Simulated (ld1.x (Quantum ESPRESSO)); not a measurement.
**Erbium: generating and testing a PAW potential**

Aim: build the potential from the settings below, then test how well it stands in for the atom: other configurations, scattering, ghost states and the plane-wave cutoff that it needs.

Method: ld1.x (Quantum ESPRESSO) 7.5, LDA (PW92), scalar-relativistic.

## (1) Starting point

The settings as typed:

```
element                 : erbium (Er, Z = 68)
type                    : PAW
frozen core             : [Kr] 4d10
valence charge          : 22
reference configuration : 4f12 5s2 5p6 5d0 6s1 6p1
partial waves           : 5s (bound): rcut 1.90, rcutus 2.25 bohr; 6s (bound): rcut 1.90, rcutus 2.25 bohr; 5p (bound): rcut 1.95, rcutus 2.20 bohr; 6p (bound): rcut 1.95, rcutus 2.20 bohr; 5d (bound, empty): rcut 3.75, rcutus 4.20 bohr; 5d channel at 0.45 Ry: rcut 3.75, rcutus 4.20 bohr; 4f (bound): rcut 1.25, rcutus 1.45 bohr; 4f channel at 3.2 Ry: rcut 1.25, rcutus 1.45 bohr
local potential         : all-electron potential smoothed inside 1.20 bohr (lloc = -2)
core correction         : Bessel-smoothed model core inside 1.10 bohr
augmentation charge     : PSQ, inside the norm-conserving radii
```

An earlier all-electron run gives the scale for the radii.

All-electron outer shells of the reference configuration (LDA (PW92), scalar-relativistic, ld1.x):

```
shell  level (eV)  outermost node (bohr)  outermost maximum (bohr)
   4p     -315.44                   0.27                      0.49
   4d     -166.72                   0.25                      0.51
   5s      -53.60                   0.60                      1.11
   5p      -28.09                   0.65                      1.28
   4f       -4.88                      –                      0.51
   6s       -4.87                   1.51                      3.22
   5d       -2.18                   0.73                      2.05
   6p       -1.85                   1.85                      4.56
```

## (2) The generation run

File Er.in:

```
 &input
   title='Er', zed=68., rel=1, dft='PW', iswitch=3,
   config='[Xe] 4f12 5d0 6s1 6p1',
   nld=4, rlderiv=4.55, eminld=-6.0, emaxld=5.0, deld=0.02
 /
 &inputp
   pseudotype=3, lpaw=.true., tm=.true., lloc=-2, rcloc=1.20,
   nlcc=.true., new_core_ps=.true., rcore=1.10,
   which_augfun='PSQ', rmatch_augfun_nc=.true.,
   file_pseudopw='Er.UPF', file_wfcaegen='ae.wfc', file_wfcncgen='nc.wfc', file_beta='beta', file_chi='chi', file_wfcusgen='us.wfc'
 /
8
5S  1  0   2.00   0.00  1.90  2.25  0.0
6S  2  0   1.00   0.00  1.90  2.25  0.0
5P  2  1   6.00   0.00  1.95  2.20  0.0
6P  3  1   1.00   0.00  1.95  2.20  0.0
5D  3  2   0.00   0.00  3.75  4.20  0.0
5D  3  2   0.00   0.45  3.75  4.20  0.0
4F  4  3  12.00   0.00  1.25  1.45  0.0
4F  4  3   0.00   3.20  1.25  1.45  0.0
 &test
   configts(1)='4f12 5s2 5p6 5d0 6s1 6p1'
 /
```

Run with:

```bash
$ ld1.x < Er.in > Er.out
```

Output in Er.out (without the banner and most projector matrices):

```text
     Program LD1 v.7.5
     --------------------------- All-electron run ----------------------------

     Er
     scalar relativistic calculation

     atomic number is 68.00
     dft =PW   lsd =0 sic =0 latt =0  beta=0.20 tr2=1.0E-14
     Exchange-correlation= PW
                           (   1   4   0   0   0   0   0)
     mesh =1267 r(mesh) = 100.03222 a.u. xmin = -7.00 dx = 0.01250
     1 Ry =  13.60569312 eV, c = 137.03599908

     n l     nl                  e(Ry)          e(Ha)          e(eV)
     1 0     1S 1( 2.00)     -4213.4558     -2106.7279    -57326.9868
     2 0     2S 1( 2.00)      -708.0175      -354.0087     -9633.0682
     2 1     2P 1( 6.00)      -626.4654      -313.2327     -8523.4954
     3 0     3S 1( 2.00)      -158.6837       -79.3418     -2159.0012
     3 1     3P 1( 6.00)      -133.8795       -66.9398     -1821.5236
     4 0     4S 1( 2.00)       -31.3462       -15.6731      -426.4863
     4 1     4P 1( 6.00)       -23.1847       -11.5924      -315.4443
     3 2     3D 1(10.00)      -102.7772       -51.3886     -1398.3556
     5 0     5S 1( 2.00)        -3.9396        -1.9698       -53.6005
     5 1     5P 1( 6.00)        -2.0645        -1.0323       -28.0891
     4 2     4D 1(10.00)       -12.2536        -6.1268      -166.7192
     4 3     4F 1(12.00)        -0.3590        -0.1795        -4.8847
     5 2     5D 1( 0.00)        -0.1601        -0.0801        -2.1788
     6 0     6S 1( 1.00)        -0.3582        -0.1791        -4.8737
     6 1     6P 1( 1.00)        -0.1363        -0.0682        -1.8545

     final scf error:  6.6E-16 reached in  29 iterations

     Etot =  -26156.004740 Ry,  -13078.002370 Ha, -355870.573810 eV

     Ekin =   28354.284330 Ry,   14177.142165 Ha,  385779.691315 eV
     Encl =  -64204.287337 Ry,  -32102.143668 Ha, -873543.830684 eV
     Eh   =   10232.629609 Ry,    5116.314804 Ha,  139222.018297 eV
     Exc  =    -538.631341 Ry,    -269.315671 Ha,   -7328.452737 eV

     normalization and overlap integrals

     s(1S/1S) =  1.000000  <r> =   0.0204  <r2> =    0.0006  r(max) =   0.0128
     s(2S/2S) =  1.000000  <r> =   0.0865  <r2> =    0.0088  r(max) =   0.0728
     s(2P/2P) =  1.000000  <r> =   0.0767  <r2> =    0.0072  r(max) =   0.0596
     s(3S/3S) =  1.000000  <r> =   0.2256  <r2> =    0.0581  r(max) =   0.2081
     s(3P/3P) =  1.000000  <r> =   0.2247  <r2> =    0.0585  r(max) =   0.2030
     s(4S/4S) =  1.000000  <r> =   0.5084  <r2> =    0.2919  r(max) =   0.4750
     s(4P/4P) =  1.000000  <r> =   0.5394  <r2> =    0.3312  r(max) =   0.4931
     s(3D/3D) =  1.000000  <r> =   0.2039  <r2> =    0.0488  r(max) =   0.1662
     s(5S/5S) =  1.000000  <r> =   1.2522  <r2> =    1.7686  r(max) =   1.1113
     s(5P/5P) =  1.000000  <r> =   1.4956  <r2> =    2.5546  r(max) =   1.2751
     s(4D/4D) =  1.000000  <r> =   0.5841  <r2> =    0.3963  r(max) =   0.5120
     s(4F/4F) =  1.000000  <r> =   0.8289  <r2> =    0.9594  r(max) =   0.5056
     s(5D/5D) =  1.000000  <r> =   3.1650  <r2> =   12.7504  r(max) =   2.0503
     s(6S/6S) =  1.000000  <r> =   3.8496  <r2> =   16.8978  r(max) =   3.2155
     s(6P/6P) =  1.000000  <r> =   5.5144  <r2> =   34.9524  r(max) =   4.5631

     ------------------------ End of All-electron run ------------------------

     --------------------- Generating PAW atomic setup --------------------

      Generating local potential from pseudized AE potential:
      Matching radius rcloc =   1.2000
      Enforcing V''(0)=0 (lloc=-2)

      Local pseudo, rcloc= 1.198 Estimated cut-off energy=    22.16 Ry

      Computing core charge for nlcc:

       r > 1.11 : true rho core
      Core charge pseudized with two Bessel functions
      Integrated core pseudo-charge :   9.92
      Wfc-us  5S rcutus= 2.238  Estimated cut-off energy=    11.27 Ry
      Wfc-us  6S rcutus= 2.238  Estimated cut-off energy=    22.99 Ry
      Wfc-us  5P rcutus= 2.183  Estimated cut-off energy=    17.60 Ry
      Wfc-us  6P rcutus= 2.183  Estimated cut-off energy=    31.58 Ry
      Wfc-us  5D rcutus= 4.181  Estimated cut-off energy=     6.63 Ry
      Wfc-us  5D rcutus= 4.181  Estimated cut-off energy=    12.44 Ry
      Wfc-us  4F rcutus= 1.463  Estimated cut-off energy=    74.56 Ry
      Wfc-us  4F rcutus= 1.463  Estimated cut-off energy=    65.49 Ry

     Required augmentation: PSQ   radius:    4.200000

     Q pseudized with Bessel functions
     Expected ecutrho=     371.3404 due to l1=  3   l2=  3

     Estimated PAW energy = -869.414787 Ryd

     The PAW screened D coefficients
     6.94722     5.55416     0.00000     0.00000     0.00000     0.00000
     0.00000     0.00000
     5.55416     3.52912     0.00000     0.00000     0.00000     0.00000
     0.00000     0.00000
     0.00000     0.00000     1.73280     0.88772     0.00000     0.00000
     0.00000     0.00000
     0.00000     0.00000     0.88772     0.32152     0.00000     0.00000
     0.00000     0.00000
     0.00000     0.00000     0.00000     0.00000    -0.12001     0.14359
     0.00000     0.00000
     0.00000     0.00000     0.00000     0.00000     0.14359    -0.10714
     0.00000     0.00000
     0.00000     0.00000     0.00000     0.00000     0.00000     0.00000
    -1.79927     0.24482
     0.00000     0.00000     0.00000     0.00000     0.00000     0.00000
     0.24482     0.78099

     The PAW descreened D coefficients (US)
     5.08739     2.27167     0.00000     0.00000     0.00000     0.00000
     0.00000     0.00000
     2.27167    -1.05427     0.00000     0.00000     0.00000     0.00000
     0.00000     0.00000
     0.00000     0.00000     2.02973     0.07937     0.00000     0.00000
     0.00000     0.00000
     0.00000     0.00000     0.07937    -0.35238     0.00000     0.00000
     0.00000     0.00000
     0.00000     0.00000     0.00000     0.00000     7.63750     1.78158
     0.00000     0.00000
     0.00000     0.00000     0.00000     0.00000     1.78158    -8.85300
     0.00000     0.00000
     0.00000     0.00000     0.00000     0.00000     0.00000     0.00000
    10.23038     6.74404
     0.00000     0.00000     0.00000     0.00000     0.00000     0.00000
     6.74404     4.17138

     ------------------- End of pseudopotential generation -------------------

     [... the all-electron block is printed once more ...]


     Computing logarithmic derivative in   4.53471
     Computing logarithmic derivative in   4.53471
     Computing the partial wave expansion
     R is outside the sphere for l=    0 j= 0.00
     R is outside the sphere for l=    0 j= 0.00
     R is outside the sphere for l=    1 j= 0.00
     R is outside the sphere for l=    1 j= 0.00
     R is outside the sphere for l=    2 j= 0.00
     R is outside the sphere for l=    2 j= 0.00
     R is outside the sphere for l=    3 j= 0.00
     R is outside the sphere for l=    3 j= 0.00

     ---------------------- Testing the pseudopotential ----------------------

     Er
     scalar relativistic calculation

     atomic number is 68.00   valence charge is 22.00
     dft = SLA  PW   NOGX NOGC   lsd =0 sic =0 latt =0  beta=0.20 tr2=1.0E-14
     mesh =1267 r(mesh) = 100.03222 xmin = -7.00 dx = 0.01250

     n l     nl             e AE (Ry)        e PS (Ry)    De AE-PS (Ry)
     4 3     4F   1(12.00)       -0.35902       -0.35911        0.00009
     1 0     5S   1( 2.00)       -3.93956       -3.93963        0.00007
     2 1     5P   1( 6.00)       -2.06451       -2.06457        0.00006
     3 2     5D   1( 0.00)       -0.16014       -0.16018        0.00004
     2 0     6S   1( 1.00)       -0.35821       -0.35824        0.00002
     3 1     6P   1( 1.00)       -0.13630       -0.13632        0.00001

     eps = 2.1E-15  iter =  8

     Etot =  -26156.004740 Ry,  -13078.002370 Ha, -355870.573810 eV
     Etotps =  -869.414794 Ry,    -434.707397 Ha,  -11828.990883 eV

     Ekin =     718.240973 Ry,     359.120486 Ha,    9772.166266 eV
     Encl =   -1420.239295 Ry,    -710.119647 Ha,  -19323.340005 eV
     Ehrt =     371.214722 Ry,     185.607361 Ha,    5050.633588 eV
     Ecxc =    -538.631194 Ry,    -269.315597 Ha,   -7328.450732 eV
     (Ecc =     -23.186181 Ry,     -11.593091 Ha,    -315.464065 eV)

     ---------------------- End of pseudopotential test ----------------------
```

It took 3.7 s on 1 thread of AMD EPYC 9R45, shared host. This counts the later configuration tests of the new file too.

All-electron and pseudo partial waves u(r) = r·R(r), from the program's wave files:

| r (bohr) | 6p AE | 6p PS | 4f AE | 4f PS |
| --- | --- | --- | --- | --- |
| 0.210 | -0.0489 | -0.0333 | 0.5226 | 0.0064 |
| 0.420 | 0.1078 | -0.1173 | 1.0780 | 0.0816 |
| 0.630 | 0.0050 | -0.2127 | 1.0703 | 0.2824 |
| 0.840 | -0.1270 | -0.2773 | 0.8919 | 0.5170 |
| 1.050 | -0.1865 | -0.2863 | 0.7090 | 0.6187 |
| 1.260 | -0.1797 | -0.2407 | 0.5583 | 0.5541 |
| 1.470 | -0.1316 | -0.1611 | 0.4413 | 0.4413 |
| 1.680 | -0.0628 | -0.0719 | 0.3516 | 0.3516 |
| 1.890 | 0.0131 | 0.0121 | 0.2828 | 0.2828 |
| 2.100 | 0.0883 | 0.0883 | 0.2294 | 0.2294 |
| 2.310 | 0.1584 | 0.1584 | 0.1878 | 0.1878 |
| 2.520 | 0.2214 | 0.2214 | 0.1548 | 0.1548 |
| 2.730 | 0.2763 | 0.2763 | 0.1286 | 0.1286 |
| 2.940 | 0.3232 | 0.3232 | 0.1075 | 0.1075 |
| 3.150 | 0.3623 | 0.3623 | 0.0905 | 0.0905 |
| 3.360 | 0.3943 | 0.3943 | 0.0765 | 0.0765 |
| 3.570 | 0.4195 | 0.4195 | 0.0650 | 0.0650 |
| 3.780 | 0.4387 | 0.4387 | 0.0554 | 0.0554 |
| 3.990 | 0.4523 | 0.4523 | 0.0474 | 0.0474 |
| 4.200 | 0.4611 | 0.4611 | 0.0407 | 0.0407 |
| 4.410 | 0.4656 | 0.4656 | 0.0350 | 0.0350 |
| 4.620 | 0.4664 | 0.4664 | 0.0302 | 0.0302 |
| 4.830 | 0.4638 | 0.4638 | 0.0261 | 0.0261 |
| 5.040 | 0.4585 | 0.4585 | 0.0226 | 0.0226 |
| 5.250 | 0.4508 | 0.4508 | 0.0196 | 0.0196 |
| 5.460 | 0.4411 | 0.4411 | 0.0170 | 0.0170 |

(Part 1 of 2 ends here.)
